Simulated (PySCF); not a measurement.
# C₅H₅NO₄Ru: NMR shieldings, spin-spin couplings, part 2 of 2

PySCF 2.14.0. Atoms count from 0. Earlier steps stand in the parts before.

### 5 NMR shieldings: PBE/pcJ-1 Ru:dyall-v2z, spin-free

Job settings and geometry (Å):

```
{"job": {"kind": "hnmr", "xc": "PBE", "basis": {"default": "pcJ-1", "Ru": "dyall-v2z"}, "rel": "sf"}, "charge": 0, "multiplicity": 1}
Ru     0.033681     0.000790     2.828133
O      0.046027     0.019721     4.496063
N      0.029114    -0.054000     0.256119
C     -1.007211    -0.571043    -0.398335
C     -1.095525    -0.546551    -1.787482
C     -0.057148     0.039600    -2.507846
C      1.027185     0.574206    -1.815877
C      1.026396     0.502831    -0.425494
H     -1.785794    -1.029831     0.219566
H     -1.961395    -0.981640    -2.289772
H     -0.091239     0.076983    -3.599370
H      1.864395     1.037732    -2.340745
H      1.856122     0.893784     0.172568
O      1.655498     0.009092     2.411935
O     -0.780061     1.396737     2.401793
O     -0.794384    -1.402341     2.445175
```

Method: PBE/pcJ-1 Ru:dyall-v2z GIAO NMR shielding, spin-free X2C, Gaussian nuclei, gas phase.

Standard output:

```text
spin-free SCF
coarse grid: 72192 points
cycle   1  E = -5074.1669494368  dE =  5.611e+00  |g| = 4.881e+00  |ddm| = 3.998e+00
cycle   2  E = -5040.9680904897  dE =  3.320e+01  |g| = 1.747e+01  |ddm| = 1.374e+01
cycle   3  E = -5067.8452040099  dE = -2.688e+01  |g| = 8.410e+00  |ddm| = 9.941e+00
cycle   4  E = -5065.4659277460  dE =  2.379e+00  |g| = 7.149e+00  |ddm| = 4.243e+00
cycle   5  E = -5075.3178540541  dE = -9.852e+00  |g| = 4.519e+00  |ddm| = 3.754e+00
cycle   6  E = -5070.0022520877  dE =  5.316e+00  |g| = 5.658e+00  |ddm| = 3.868e+00
cycle   7  E = -5077.2597257349  dE = -7.257e+00  |g| = 2.573e+00  |ddm| = 3.554e+00
cycle   8  E = -5078.0459289107  dE = -7.862e-01  |g| = 2.261e+00  |ddm| = 2.263e+00
cycle   9  E = -5078.0913331467  dE = -4.540e-02  |g| = 2.293e+00  |ddm| = 1.743e+00
cycle  10  E = -5078.1907352262  dE = -9.940e-02  |g| = 1.984e+00  |ddm| = 1.798e+00
cycle  11  E = -5078.8568709684  dE = -6.661e-01  |g| = 9.015e-01  |ddm| = 1.444e+00
cycle  12  E = -5078.9713577920  dE = -1.145e-01  |g| = 5.229e-01  |ddm| = 6.973e-01
cycle  13  E = -5079.0204154179  dE = -4.906e-02  |g| = 1.554e-01  |ddm| = 2.925e-01
cycle  14  E = -5079.0163354681  dE =  4.080e-03  |g| = 2.166e-01  |ddm| = 1.985e-01
cycle  15  E = -5079.0078801338  dE =  8.455e-03  |g| = 3.104e-01  |ddm| = 2.202e-01
cycle  16  E = -5079.0245213738  dE = -1.664e-02  |g| = 8.632e-02  |ddm| = 1.739e-01
cycle  17  E = -5079.0260468128  dE = -1.525e-03  |g| = 6.401e-03  |ddm| = 5.250e-02
cycle  18  E = -5079.0260429775  dE =  3.835e-06  |g| = 8.283e-03  |ddm| = 8.424e-03
cycle  19  E = -5079.0260541598  dE = -1.118e-05  |g| = 3.722e-03  |ddm| = 5.586e-03
cycle  20  E = -5079.0260557668  dE = -1.607e-06  |g| = 2.272e-03  |ddm| = 2.301e-03
final grid: 152952 points
cycle  21  E = -5079.0257557069  dE =  3.009e-05  |g| = 1.373e-02  |ddm| = 7.768e-03
cycle  22  E = -5079.0243564696  dE =  1.399e-03  |g| = 8.825e-02  |ddm| = 4.646e-02
cycle  23  E = -5079.0257680739  dE = -1.412e-03  |g| = 1.113e-02  |ddm| = 4.295e-02
cycle  24  E = -5079.0257881414  dE = -2.007e-05  |g| = 1.297e-03  |ddm| = 4.803e-03
cycle  25  E = -5079.0257880309  dE =  1.105e-07  |g| = 1.436e-03  |ddm| = 1.423e-03
cycle  26  E = -5079.0257881729  dE = -1.420e-07  |g| = 1.197e-03  |ddm| = 1.213e-03
cycle  27  E = -5079.0257884507  dE = -2.778e-07  |g| = 1.972e-04  |ddm| = 6.845e-04
cycle  28  E = -5079.0257884603  dE = -9.613e-09  |g| = 5.817e-05  |ddm| = 1.675e-04
converged SCF energy = -5079.0257884603
check of the scalar solution
cycle   1  E = -5079.0257884603  dE = -5.079e+03  |FDS-SDF| = 5.817e-05
cycle   2  E = -5079.0257884284  dE =  3.193e-08  |FDS-SDF| = 4.075e-04
cycle   3  E = -5079.0257884608  dE = -3.242e-08  |FDS-SDF| = 2.586e-05
cycle   4  E = -5079.0257884610  dE = -1.719e-10  |FDS-SDF| = 1.111e-05
converged, E = -5079.0257884610

Field gradients (au) and densities at the nuclei (bohr^-3)
atom        Vxx        Vyy        Vzz        centre      nuclear mean
  0 Ru    -0.3227    -0.4868     0.8095     108508.746     106517.463
  1 O     -0.1919    -0.2074     0.3994        312.432        312.422
  2 N      0.3103     0.5232    -0.8335        205.048        205.043
  3 C     -0.0499    -0.2388     0.2887        126.194        126.192
  4 C     -0.1173    -0.1595     0.2768        126.179        126.177
  5 C     -0.1492    -0.1967     0.3459        126.198        126.196
  6 C     -0.1174    -0.1595     0.2769        126.179        126.177
  7 C     -0.0501    -0.2402     0.2903        126.194        126.192
  8 H     -0.1314    -0.1523     0.2837          0.479          0.479
  9 H     -0.1375    -0.1584     0.2959          0.479          0.479
 10 H     -0.1385    -0.1547     0.2933          0.480          0.480
 11 H     -0.1375    -0.1584     0.2960          0.479          0.479
 12 H     -0.1314    -0.1515     0.2829          0.478          0.478
 13 O     -0.2604    -0.3025     0.5629        312.400        312.390
 14 O     -0.2710    -0.2765     0.5475        312.428        312.417
 15 O     -0.2590    -0.3022     0.5612        312.404        312.393
without picture change
  0 Ru                           0.8505                    215743.734

Core orbital energies (eV)
atom   shell        mean    spread
  0 Ru 1s       -21908.466   0.000
  0 Ru 2s        -3155.945   0.000
  0 Ru 3s         -560.998   0.000
  0 Ru 4s          -82.222   0.000
  0 Ru 2p        -2828.036   0.005
  0 Ru 3p         -453.116   0.006
  0 Ru 4p          -52.327   0.097
  0 Ru 3d         -279.177   0.009

vertical triplet (scalar unrestricted SCF): 2.515 eV

Shielding tensors (ppm)
atom      isotropic    diamagn.    paramagn.     s11        s22        s33       span
  0 Ru    -2170.74     4288.90    -6459.64   -2277.10   -2191.29   -2043.83     233.26
  1 O      -699.48      398.70    -1098.18    -963.82    -616.99    -517.63     446.19
  2 N       -75.23      330.68     -405.91    -318.71    -161.26     254.29     573.00
  3 C        29.14      253.26     -224.12     -73.24      15.66     144.99     218.22
  4 C        49.08      257.93     -208.85     -61.45      40.16     168.53     229.97
  5 C        37.00      253.45     -216.45     -76.19      14.47     172.73     248.92
  6 C        49.25      257.95     -208.70     -61.12      40.29     168.57     229.69
  7 C        29.52      253.27     -223.75     -73.01      15.60     145.98     218.99
  8 H        22.68       32.52       -9.84      19.50      22.28      26.27       6.77
  9 H        23.91       30.25       -6.35      21.35      23.53      26.84       5.50
 10 H        23.53       29.02       -5.49      20.72      23.35      26.54       5.82
 11 H        23.91       30.26       -6.35      21.34      23.55      26.85       5.51
 12 H        22.65       32.52       -9.87      19.48      22.23      26.25       6.77
 13 O      -708.49      403.33    -1111.82    -978.76    -727.26    -419.45     559.32
 14 O      -745.69      403.03    -1148.72   -1080.93    -725.26    -430.88     650.05
 15 O      -711.34      403.31    -1114.65    -986.00    -728.95    -419.07     566.92
```

Wall time 5.6 min (1 thread of Intel Xeon Platinum 8375C at 2.90GHz, shared host); peak memory 2.1 GiB.

### 6 Shieldings side by side

| run | Ru0 | O14 | O13 | O15 | O1 | N2 | C4 | time |
| --- | --- | --- | --- | --- | --- | --- | --- | --- |
| step 3, PBE/pcJ-1 Ru:dyall-v2z, non-relativistic | -2254.1 | -799.9 | -761.6 | -764.4 | -747.3 | -75.6 | 49.1 | 2.5 min |
| step 5, PBE/pcJ-1 Ru:dyall-v2z, spin-free | -2170.7 | -745.7 | -708.5 | -711.3 | -699.5 | -75.2 | 49.1 | 5.6 min |

### 7 Outcome

The summary covers parts 1 to 2.

```
                                                                   quantity                                                                                                                  value
                                       rotational constants (main isotopes)                                                                                                   2.40, 0.48, 0.45 GHz
              shieldings (step 3, PBE/pcJ-1 Ru:dyall-v2z, non-relativistic)  Ru0 -2254.1, O1 -747.3, N2 -75.6, C3 29.1, C4 49.1, C5 37.0, C6 49.3, C7 29.5, O13 -761.6, O14 -799.9, O15 -764.4 ppm
                                      surface potential, least and greatest                                                                                                     -0.88 V and 1.41 V
largest reduced coupling (step 4, PBE/pcJ-1 Ru:dyall-v2z, non-relativistic)                                                                                 Ru0–O1: J = 24.1 Hz, K = 287·10¹⁹ T²/J
                     shieldings (step 5, PBE/pcJ-1 Ru:dyall-v2z, spin-free)  Ru0 -2170.7, O1 -699.5, N2 -75.2, C3 29.1, C4 49.1, C5 37.0, C6 49.2, C7 29.5, O13 -708.5, O14 -745.7, O15 -711.3 ppm
```

What this shows: The start was shaken at random, so part of the energy gained undoes that. Over 10 steps the energy fell by 2.995 eV; of the close pairs, Ru0–O13 changed most, 1.516 to 1.674 Å. In step 3, O14 has the widest tensor, 723 ppm. By nearest atom (PBE/dyall-v2z+pcJ-1), the HOMO sits on N2 48 %; O14, O15 about 8 % each and the LUMO on Ru0 39 %; O1, O13, O15 about 17 % each. Couplings to heavy atoms from non-relativistic runs lack large relativistic terms. Ru0 moves most between the runs, by 83 ppm; the labels say what changes from run to run. No run holds spin-orbit coupling, which is large for shieldings at and beside heavy atoms.
